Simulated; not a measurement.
# Ca4Br: a trial structure relaxed, part 2 of 3

Where does this trial cell of Ca4Br go when cell and atoms are let free, and does the end survive a random kick?

DFT PBE, scalar-relativistic, plane waves, PAW.

### 4 Full relaxation

The end of the coarse run is made exact in the group found at a tolerance of 0.06 Å and reduced to its primitive cell.

input.yaml reads:

```yaml
crystal:
  lattice:
    - [5.8418626614, 0.0, 0.0]
    - [0.0, 5.8418626614, 0.0]
    - [0.0, 0.0, 5.8418626614]
  atoms:
    - { symbol: Ca, position: [0.5, 0.0, 0.5] }
    - { symbol: Ca, position: [0.5, 0.5, 0.0] }
    - { symbol: Ca, position: [0.0, 0.5, 0.5] }
    - { symbol: Ca, position: [0.0, 0.0, 0.0] }
    - { symbol: Br, position: [0.5, 0.5, 0.5] }
basis:
  ecutwfc: 420
kpoints:
  mp_grid: { grid: [6, 6, 6] }
hamiltonian:
  xc: pbe
scf:
  occupations: { method: gaussian, width: 0.1 }
output:
  forces: true
  stress: true
  eigenvalues: true
  write_density: true
  write_potential: true
  elf: true
  volumetric_format: npy
relax:
  adjacent_minimum: "off"
  f_tol: 0.01
  max_steps: 80
  cell: { stress_tol: 0.05 }
```

Launch:

```bash
> dft run input.yaml --threads 1 --pin off --max-ram 2560MiB --backend cpu --events-out ev --progress --plain --runs-dir out
```

What it wrote:

```text
Warning: RAYON_NUM_THREADS=1 ignored (pool sized by the plan → 1); use --threads N
Engine: dft, x86_64-unknown-linux-gnu
Pseudopotentials: kind: paw
Pseudopotential: Ca, paw, valence charge 10, recommended cutoff 420 eV (normal), Ca.paw
Pseudopotential: Br, paw, valence charge 7, recommended cutoff 420 eV (normal), Br.paw
Functional definition: PBE
  parameter kappa = 0.804
  parameter beta = 0.06672455060314922
  exchange = pbe_x(kappa = kappa, mu = beta*pi^2/3)
  correlation = pbe_c(beta = beta)
Crystal: 5 atoms, lattice volume = 199.367 Å³
Basis set: ecut = 420 eV, 3887 PW (Γ), exchange–correlation on 80×80×80 points (8 copies of the dense FFT grid, shifted against one another)
Bands: 29, of which v1, the nominal top of the filled ones, is band 24 counted from 1 (23 counted from 0)
Symmetry: 48 space group operations
Space group: Pm-3m (ITA 221), of the structure as read, at distance tolerance 5.8e-5 Å
k-points: 20 of 216
Non-local potential: Ca, projectors of the file, l = 0: 3, l = 1: 2, l = 2: 2
Non-local potential: Br, projectors of the file, l = 0: 2, l = 1: 2, l = 2: 2
PAW form: soft (Blöchl's): semilocal exchange-correlation on the pseudo side does not see the compensation charge
PAW one-centre angular grid: Ca, 110 points (default); XC on 64 Gauss nodes
PAW one-centre angular grid: Br, 110 points (default); XC on 64 Gauss nodes
Initial density: superposition of atomic densities (neutral atoms: chi_scale 0, normalization atom), corrected by the library's trained network
Initial wavefunctions: pseudopotential atomic-orbital guess
Functional: x = pbe(κ = 0.804, μ = 0.2195149727645171), c = pbe(β = 0.06672455060314922)
SCF iter   1: F=—  HF=-10052.520370 eV  |F-HF|=—  |Δ(HF+E_count)|=         —  Δρ=4.07e-3  dr2=1.54e-1  ethr=1.77e-3  ⟨swp⟩=9.8  Hψ=3095  notcnv=0
preconditioner: auto → Kerker (q_TF=auto, 2.144 Å⁻¹)  [metal: Δε(μ)=0.054 eV  Ē_g=4.267 eV  σ=0.100 eV  W_gap=0.29  n_scr=26 (ndim 8)  ℏωp=9.5 eV  f_vac=0.000  D(μ)=7.23/eV (n_scr^D=56)]
SCF iter   2: F=—  HF=-10052.500687 eV  |F-HF|=—  |Δ(HF+E_count)|=   1.97e-2  Δρ=2.80e-3  dr2=8.29e-2  ethr=3.28e-4  ⟨swp⟩=1.6  Hψ=753  notcnv=0
SCF iter   3: F=—  HF=-10052.477438 eV  |F-HF|=—  |Δ(HF+E_count)|=   2.32e-2  Δρ=8.90e-4  dr2=5.71e-3  ethr=1.76e-4  ⟨swp⟩=2.0  Hψ=724  notcnv=0
SCF iter   4: F=—  HF=-10052.475968 eV  |F-HF|=—  |Δ(HF+E_count)|=   1.47e-3  Δρ=1.80e-4  dr2=5.93e-5  ethr=1.21e-5  ⟨swp⟩=2.0  Hψ=861  notcnv=0
SCF iter   5: F=—  HF=-10052.475997 eV  |F-HF|=—  |Δ(HF+E_count)|=   2.91e-5  Δρ=6.01e-5  dr2=5.67e-6  ethr=1.26e-7  ⟨swp⟩=2.1  Hψ=1033  notcnv=0
SCF iter   6: F=—  HF=-10052.476002 eV  |F-HF|=—  |Δ(HF+E_count)|=   5.17e-6  Δρ=1.25e-5  dr2=4.13e-7  ethr=1.21e-8  ⟨swp⟩=2.0  Hψ=746  notcnv=0
SCF iter   7: F=-10052.476002 eV  HF=-10052.476002 eV  |F-HF|=2.66e-9  |Δ(HF+E_count)|=   8.73e-8  Δρ=4.40e-6  dr2=5.87e-8  ethr=2.13e-10  ⟨swp⟩=14.1  Hψ=4571  notcnv=0
SCF 1 converged in 7 iterations: F = -10052.476002 eV  dr2 = 5.87e-8
relax step   1: F+E_penalty+E_count = -10052.47600239 eV  Δ(F+E_penalty+E_count) = +0.000e0 eV  max|allowed force component| = 3.600e-29 eV/Å  Δτ_max = 0.0000 Å  P = +0.162 GPa  Ω = 199.367 Å³  (7 SCF iters, dr2 threshold 1.00e-7 eV, accepted)
Crystal: 5 atoms, lattice volume = 200.224 Å³
Initial density: handed on by an earlier stage of this run
Initial wavefunctions: those handed on with the density
iter 1 solved again at ethr=2.97e-7 eV; its pass at ethr=3.10e-3 eV (dr2=1.40e-4 eV) is discarded
SCF iter   1: F=—  HF=-10052.476675 eV  |F-HF|=—  |Δ(HF+E_count)|=         —  Δρ=1.55e-4  dr2=1.58e-4  ethr=2.97e-7  ⟨swp⟩=2.9  Hψ=3336  notcnv=0
preconditioner: auto → Kerker (q_TF=auto, 2.143 Å⁻¹)  [metal: Δε(μ)=0.013 eV  Ē_g=4.397 eV  σ=0.100 eV  W_gap=0.07  n_scr=26 (ndim 8)  ℏωp=9.5 eV  f_vac=0.000  D(μ)=8.30/eV (n_scr^D=80)]
SCF iter   2: F=—  HF=-10052.476639 eV  |F-HF|=—  |Δ(HF+E_count)|=   3.60e-5  Δρ=9.45e-5  dr2=6.80e-5  ethr=2.97e-7  ⟨swp⟩=2.0  Hψ=637  notcnv=0
SCF iter   3: F=—  HF=-10052.476615 eV  |F-HF|=—  |Δ(HF+E_count)|=   2.40e-5  Δρ=2.98e-5  dr2=5.23e-6  ethr=1.45e-7  ⟨swp⟩=2.1  Hψ=923  notcnv=0
SCF iter   4: F=—  HF=-10052.476614 eV  |F-HF|=—  |Δ(HF+E_count)|=   1.57e-6  Δρ=6.10e-6  dr2=2.19e-7  ethr=1.11e-8  ⟨swp⟩=2.1  Hψ=753  notcnv=0
SCF iter   5: F=-10052.476614 eV  HF=-10052.476614 eV  |F-HF|=3.20e-9  |Δ(HF+E_count)|=   1.72e-8  Δρ=1.75e-6  dr2=1.23e-8  ethr=1.39e-10  ⟨swp⟩=11.2  Hψ=4182  notcnv=0
SCF 2 converged in 5 iterations: F = -10052.476614 eV  dr2 = 1.23e-8
relax step   2: F+E_penalty+E_count = -10052.47661363 eV  Δ(F+E_penalty+E_count) = -6.112e-4 eV  max|allowed force component| = 9.913e-30 eV/Å  Δτ_max = 0.0000 Å  P = +0.082 GPa  Ω = 200.224 Å³  energy of the carried Pulay correction = -3.824e-5 eV  (5 SCF iters, dr2 threshold 6.53e-8 eV, accepted)
Crystal: 5 atoms, lattice volume = 201.107 Å³
iter 1 solved again at ethr=3.30e-7 eV; its pass at ethr=3.10e-3 eV (dr2=1.55e-4 eV) is discarded
SCF iter   1: F=—  HF=-10052.476865 eV  |F-HF|=—  |Δ(HF+E_count)|=         —  Δρ=1.58e-4  dr2=1.69e-4  ethr=3.30e-7  ⟨swp⟩=2.9  Hψ=3324  notcnv=0
preconditioner: auto → Kerker (q_TF=auto, 2.141 Å⁻¹)  [metal: Δε(μ)=0.006 eV  Ē_g=4.396 eV  σ=0.100 eV  W_gap=0.03  n_scr=26 (ndim 8)  ℏωp=9.4 eV  f_vac=0.000  D(μ)=8.29/eV (n_scr^D=80)]
SCF iter   2: F=—  HF=-10052.476829 eV  |F-HF|=—  |Δ(HF+E_count)|=   3.60e-5  Δρ=9.57e-5  dr2=7.21e-5  ethr=3.30e-7  ⟨swp⟩=2.0  Hψ=639  notcnv=0
SCF iter   3: F=—  HF=-10052.476804 eV  |F-HF|=—  |Δ(HF+E_count)|=   2.48e-5  Δρ=3.03e-5  dr2=5.88e-6  ethr=1.53e-7  ⟨swp⟩=2.1  Hψ=921  notcnv=0
SCF iter   4: F=—  HF=-10052.476802 eV  |F-HF|=—  |Δ(HF+E_count)|=   2.63e-6  Δρ=6.50e-6  dr2=2.28e-7  ethr=1.25e-8  ⟨swp⟩=2.1  Hψ=740  notcnv=0
SCF iter   5: F=-10052.476802 eV  HF=-10052.476802 eV  |F-HF|=3.02e-9  |Δ(HF+E_count)|=   1.63e-8  Δρ=1.77e-6  dr2=1.22e-8  ethr=3.54e-11  ⟨swp⟩=8.1  Hψ=4032  notcnv=0
SCF 3 converged in 5 iterations: F = -10052.476802 eV  dr2 = 1.22e-8
relax step   3: F+E_penalty+E_count = -10052.47680180 eV  Δ(F+E_penalty+E_count) = -1.882e-4 eV  max|allowed force component| = 3.852e-30 eV/Å  Δτ_max = 0.0000 Å  P = +0.001 GPa  Ω = 201.107 Å³  energy of the carried Pulay correction = -7.745e-5 eV  (5 SCF iters, dr2 threshold 1.67e-8 eV, accepted)
Initial wavefunctions: pseudopotential atomic-orbital guess (no wavefunctions were taken with the density)
iter 1 solved again at ethr=5.67e-7 eV; its pass at ethr=3.10e-3 eV (dr2=2.67e-4 eV) is discarded
SCF iter   1: F=—  HF=-10052.476882 eV  |F-HF|=—  |Δ(HF+E_count)|=         —  Δρ=9.89e-6  dr2=4.45e-8  ethr=5.67e-7  ⟨swp⟩=4.4  Hψ=4748  notcnv=0
eigensolver tolerance schedule: the retry pair's looser diagonalisation over-reported the residual by 5992.38 of it (diagonalisation noise at an unbounded share of the residual, at the tolerance the schedule requests for it); recorded, not acted on — ethr = c·dr2/N_el stays at c = 1.0e-1
preconditioner: auto → Kerker (q_TF=auto, 2.141 Å⁻¹)  [metal: Δε(μ)=0.007 eV  Ē_g=4.389 eV  σ=0.100 eV  W_gap=0.04  n_scr=26 (ndim 8)  ℏωp=9.4 eV  f_vac=0.000  D(μ)=8.28/eV (n_scr^D=80)]
SCF iter   2: F=—  HF=-10052.476880 eV  |F-HF|=—  |Δ(HF+E_count)|=   2.46e-6  Δρ=4.38e-6  dr2=1.24e-8  ethr=9.46e-11  ⟨swp⟩=4.0  Hψ=1570  notcnv=0
SCF iter   3: F=—  HF=-10052.476880 eV  |F-HF|=—  |Δ(HF+E_count)|=   8.02e-9  Δρ=1.97e-6  dr2=4.47e-9  ethr=2.63e-11  ⟨swp⟩=2.0  Hψ=1003  notcnv=0
SCF iter   4: F=—  HF=-10052.476880 eV  |F-HF|=—  |Δ(HF+E_count)|=   2.00e-9  Δρ=2.94e-7  dr2=4.03e-10  ethr=9.50e-12  ⟨swp⟩=2.5  Hψ=994  notcnv=0
SCF iter   5: F=-10052.476880 eV  HF=-10052.476880 eV  |F-HF|=3.64e-12  |Δ(HF+E_count)|=  5.82e-11  Δρ=6.68e-8  dr2=1.51e-11  ethr=1.00e-12  ⟨swp⟩=7.0  Hψ=3105  notcnv=0
SCF 4 converged in 5 iterations: F = -10052.476880 eV  dr2 = 1.51e-11
relax step   4: F+E_penalty+E_count = -10052.47687961 eV  Δ(F+E_penalty+E_count) = -7.781e-5 eV  max|allowed force component| = 2.050e-29 eV/Å  Δτ_max = 0.0000 Å  P = +0.001 GPa  Ω = 201.107 Å³  stress off target by 1.19e-3 GPa  SCF on the basis re-selected at this cell (its energy is not comparable with the rows above)  (5 SCF iters)
basis re-selected at this cell: Δ(F+E_penalty+E_count) = -7.781e-5 eV, ΔP = -0.000 GPa vs the last step (what re-selecting the basis moved, of the pressure what is left beyond the Pulay correction that the steps carried, after the strain that the cell walked since its last selection, with what the two solves' SCF thresholds leave and, on support functions, any second-order correction that the steps lacked; it is no measure of the basis error at this ecutwfc). This SCF's stress stands 1.19e-3 GPa from its target on what of the cell is left free (relax.cell.stress_tol is 5.00e-2 GPa) and its largest allowed force component is 2.05e-29 eV/Å (relax.f_tol is 1.00e-2 eV/Å): within both
SCF converged after 5 iterations
Free energy (F): -10052.476880 eV
Harris-Foulkes:  -10052.476880 eV  (|F-HF|=3.64e-12)
Internal energy: -10052.435499 eV  (E = F + TS)
E sigma→0 (E₀):  -10052.456189 eV
Entropy (-TS):   -0.041381 eV (-8.276 meV/atom)
Fermi energy:    5.302138 eV
--- Per-component energies (eV) ---
  E_band       = -737.550562
  E_kinetic    = 1237.562434
  E_local      = -3780.138878  (includes V_loc(G=0)·N_el)
  E_nonlocal   = 324.897475
  E_hartree    = 1265.878750
  E_xc         = -808.919608
  E_vxc        = -782.260136  (∫ρ·V_xc dr)
  E_paw        = -5679.666963  (= ΣΔE_a)
  E_vpaw       = -269.368919  (= ΣTr[D̂ρ^β])
  E_aug_tail   = -0.000024  (compensation charges beyond the density's cutoff)
  E_ewald      = -2612.048684
  E_smearing   = -0.041381  (= −TS)
  E_closure    = 0.000000  (closes the sum)
  Σ components = -10052.476880   (vs F -10052.476880, Δ=0.00e0)
--- Forces (eV/Å), atoms counted from 1 ---
  atom   1  Ca    -0.00000000    -0.00000000     0.00000000
  atom   2  Ca    -0.00000000    -0.00000000     0.00000000
  atom   3  Ca    -0.00000000     0.00000000    -0.00000000
  atom   4  Ca     0.00000000    -0.00000000     0.00000000
  atom   5  Br     0.00000000    -0.00000000     0.00000000
  max |Σ_I F_I| component: 2.90e-29 eV/Å
--- Stress (GPa, compression-positive) ---
        0.001193      -0.000000      -0.000000
       -0.000000       0.001193      -0.000000
       -0.000000      -0.000000       0.001193
  P = ⅓ Tr σ = 0.0012 GPa (0.012 kbar)
--- Band table (eV; the first three rows and the last of 20) ---
  k-point 0: bands = ["-37.2147", "-37.2077", "-37.2077", "-37.0536", "-18.3244", "-18.3244", "-18.3244", "-18.1621", "-18.1621", "-18.1621", "-18.1559", "-18.1559", "-18.1559", "-18.0096", "-18.0096", "-18.0096", "-12.9735", "-1.0739", "-1.0739", "-1.0739", "1.9663", "4.8729", "4.8729", "5.3033", "5.3033", "5.3033", "6.7574", "6.7574", "6.7574"]
  k-point 1: bands = ["-37.2143", "-37.2081", "-37.2077", "-37.0536", "-18.3283", "-18.3237", "-18.3237", "-18.1629", "-18.1619", "-18.1619", "-18.1564", "-18.1564", "-18.1560", "-18.0106", "-18.0100", "-18.0100", "-12.9525", "-1.2214", "-1.0823", "-1.0823", "2.1398", "4.7146", "4.9941", "5.3293", "5.3293", "5.3680", "6.4276", "6.7251", "6.7251"]
  k-point 2: bands = ["-37.2132", "-37.2092", "-37.2077", "-37.0536", "-18.3362", "-18.3223", "-18.3223", "-18.1641", "-18.1617", "-18.1617", "-18.1571", "-18.1571", "-18.1562", "-18.0127", "-18.0109", "-18.0109", "-12.9104", "-1.4891", "-1.0990", "-1.0990", "2.6024", "4.0841", "5.3113", "5.3783", "5.3783", "5.5321", "6.5213", "6.6720", "6.6720"]
  k-point 19: bands = ["-37.2100", "-37.2100", "-37.2100", "-37.0536", "-18.4472", "-18.2844", "-18.2844", "-18.1862", "-18.1862", "-18.1862", "-18.1388", "-18.1388", "-18.1388", "-18.0089", "-18.0089", "-18.0089", "-12.7245", "-1.6527", "-1.6527", "-1.6527", "4.3235", "4.8058", "4.8058", "4.8058", "5.2385", "5.2385", "5.2385", "7.0464", "7.0464"]
--- Relaxed structure (3 steps of the walk, 3 accepted, 1 SCFs on fresh bases) ---
  F+E_penalty+E_count = -10052.47687961 eV   max|allowed force component| = 2.050e-29 eV/Å   (the final SCF, on the basis selected at the relaxed cell)
  cell:  # Å, volume = 201.1066 Å³
    - [5.8588017115282325, 6.46992090692587e-35, 2.407412430484045e-34]
    - [6.46992090692587e-35, 5.8588017115282325, 0.0]
    - [2.407412430484045e-34, 0.0, 5.8588017115282325]
  atoms:
    - { symbol: Ca, position: [0.5, 1.2770705610656224e-37, 0.5] }
    - { symbol: Ca, position: [0.5, 0.5, -2.575604491687671e-38] }
    - { symbol: Ca, position: [5.8380368406965454e-37, 0.5, 0.5] }
    - { symbol: Ca, position: [-2.3352147359631775e-36, -6.154621558762137e-37, -2.575604486690108e-38] }
    - { symbol: Br, position: [0.5, 0.5, 0.5] }
```

Run time: 30 s. Hardware: 1 thread of Intel Xeon at 2.70GHz, shared host; peak memory 0.46 GiB.

The steps of the relaxation:

| step | E - E(step 1) (eV/cell) | largest force component (eV/Å) | pressure (GPa) | volume (Å³) |
| --- | --- | --- | --- | --- |
| 1 | 0.0000 | 0.0000 | 0.16 | 199.37 |
| 2 | -0.0006 | 0.0000 | 0.08 | 200.22 |
| 3 | -0.0008 | 0.0000 | 0.00 | 201.11 |
| 4 | -0.0009 | 0.0000 | 0.00 | 201.11 |

Step 1 is the start. Step 4 repeats the geometry before it on a plane-wave basis chosen anew for that cell, so its energy need not be comparable with the rows above.

|  | before | after | change |
| --- | --- | --- | --- |
| a (Å) | 5.842 | 5.859 | +0.3 % |
| b (Å) | 5.842 | 5.859 | +0.3 % |
| c (Å) | 5.842 | 5.859 | +0.3 % |
| volume (Å³/atom) | 39.87 | 40.22 | +0.9 % |
| shortest distance (Å) | 2.921 | 2.929 | +0.3 % |
| space group (0.01 Å) | Pm-3m | Pm-3m | same |

Forces and stress were held to the start's 48 operations: a distortion of lower symmetry was not tested.

Density in a lattice plane of the grid's cell (edges 5.86 and 5.86 Å, at 0.500 of the third edge), which holds Ca and Br.

Values in e/Å³, 12 rows by 12 columns:
```
0.04 0.04 0.05 0.05 0.21 1.92 3.99 1.92 0.21 0.05 0.05 0.04
0.05 0.05 0.04 0.04 0.06 0.21 0.42 0.21 0.06 0.04 0.04 0.05
0.06 0.05 0.04 0.05 0.07 0.13 0.18 0.13 0.07 0.05 0.04 0.05
0.40 0.21 0.06 0.07 0.18 0.46 0.67 0.46 0.18 0.07 0.06 0.21
3.95 1.92 0.21 0.13 0.46 1.10 0.98 1.10 0.46 0.13 0.21 1.92
6.93 3.99 0.42 0.18 0.67 0.98 0.06 0.98 0.67 0.18 0.42 3.99
3.95 1.92 0.21 0.13 0.46 1.10 0.98 1.10 0.46 0.13 0.21 1.92
0.40 0.21 0.06 0.07 0.18 0.46 0.67 0.46 0.18 0.07 0.06 0.21
0.06 0.05 0.04 0.05 0.07 0.13 0.18 0.13 0.07 0.05 0.04 0.05
0.05 0.05 0.04 0.04 0.06 0.21 0.42 0.21 0.06 0.04 0.04 0.05
0.04 0.04 0.05 0.05 0.21 1.92 3.99 1.92 0.21 0.05 0.05 0.04
0.04 0.04 0.05 0.06 0.40 3.95 6.93 3.95 0.40 0.06 0.05 0.04
```
Columns run along the first of these edges and rows up along the second, over one cell in 12 and 12 even steps from the bottom left corner. Atoms in the plane (fractional): Ca at (0.50, 1.00), Ca at (0.00, 0.50), Br at (0.50, 0.50).

ELF in the same plane.

Ten even steps from '0' (0.02) to '9' (0.87):
```
888763104899999840136788
887763101699999610136778
777653100146664100135677
344443100000000000134444
001111111222322211111110
110000124678987642100001
764100147899999874100146
999510269998789996201599
999830279961016997203899
899940389940004998304999
999830279961016997203899
999510269998789996201599
764100147899999874100146
110000124678987642100001
001111111222322211111110
344443100000000000134444
777653100146664100135677
887763101699999610136778
888763104899999840136788
888763015999899951036788
```
Columns run along the first of these edges and rows up along the second, over one cell in 24 and 20 even steps from the bottom left corner. Atoms in the plane (fractional): Ca at (0.50, 1.00), Ca at (0.00, 0.50), Br at (0.50, 0.50).

Both are smooth fields of the valence electrons: close to the nuclei they are not physical.

Maxima of ELF outside the ion cores: 0.88 in the shell around Br, 0.8 Å from Br; 0.72 between the atoms, 2.9 Å from Ca.

### 5 Kick test: the unmoved cell on a coarse mesh

input.yaml reads:

```yaml
crystal:
  lattice:
    - [-5.8588017115, 0.0, 0.0]
    - [0.0, 0.0, -5.8588017115]
    - [0.0, -11.7176034231, 0.0]
  atoms:
    - { symbol: Ca, position: [0.5, 0.5, 1.0] }
    - { symbol: Ca, position: [0.5, 0.5, 0.5] }
    - { symbol: Ca, position: [0.5, 1.0, 0.75] }
    - { symbol: Ca, position: [0.5, 1.0, 0.25] }
    - { symbol: Ca, position: [1.0, 0.5, 0.75] }
    - { symbol: Ca, position: [1.0, 0.5, 0.25] }
    - { symbol: Ca, position: [0.0, 0.0, 0.5] }
    - { symbol: Ca, position: [0.0, 0.0, 0.0] }
    - { symbol: Br, position: [0.5, 0.5, 0.75] }
    - { symbol: Br, position: [0.5, 0.5, 0.25] }
basis:
  ecutwfc: 420
kpoints:
  mp_grid: { grid: [4, 4, 2] }
hamiltonian:
  xc: pbe
scf:
  occupations: { method: gaussian, width: 0.2 }
  lower_state_search: "off"
output:
  forces: true
  stress: true
  eigenvalues: true
```

Launch:

```bash
> dft run input.yaml --threads 1 --pin off --max-ram 2560MiB --backend cpu --events-out ev --progress --plain --runs-dir out
```

What it wrote, cut to the lines that bear on the results:

```text
Warning: RAYON_NUM_THREADS=1 ignored (pool sized by the plan → 1); use --threads N
[...]
[... 4 set-up lines as earlier in the session ...]
[...]
Crystal: 10 atoms, lattice volume = 402.213 Å³
[...]
  atom   5  Ca     0.00000000     0.00000000     0.00000000
  atom   6  Ca     0.00000000     0.00000000     0.00000000
  atom   7  Ca    -0.00000000    -0.00000000     0.00000000
  atom   8  Ca    -0.00000000     0.00000000     0.00000000
[...]
--- Stress (GPa, compression-positive) ---
        0.086234      -0.000000       0.000000
       -0.000000       0.086223       0.000000
        0.000000       0.000000       0.086234
  P = ⅓ Tr σ = 0.0862 GPa (0.862 kbar)
--- Band table (eV; the first three rows and the last of 12) ---
[...]
```

Run time: 16 s. Hardware: 1 thread of Intel Xeon at 2.70GHz, shared host; peak memory 0.61 GiB.

The cell holds 10 atoms, 2 times the relaxed one.

(Continued in part 3 of 3.)
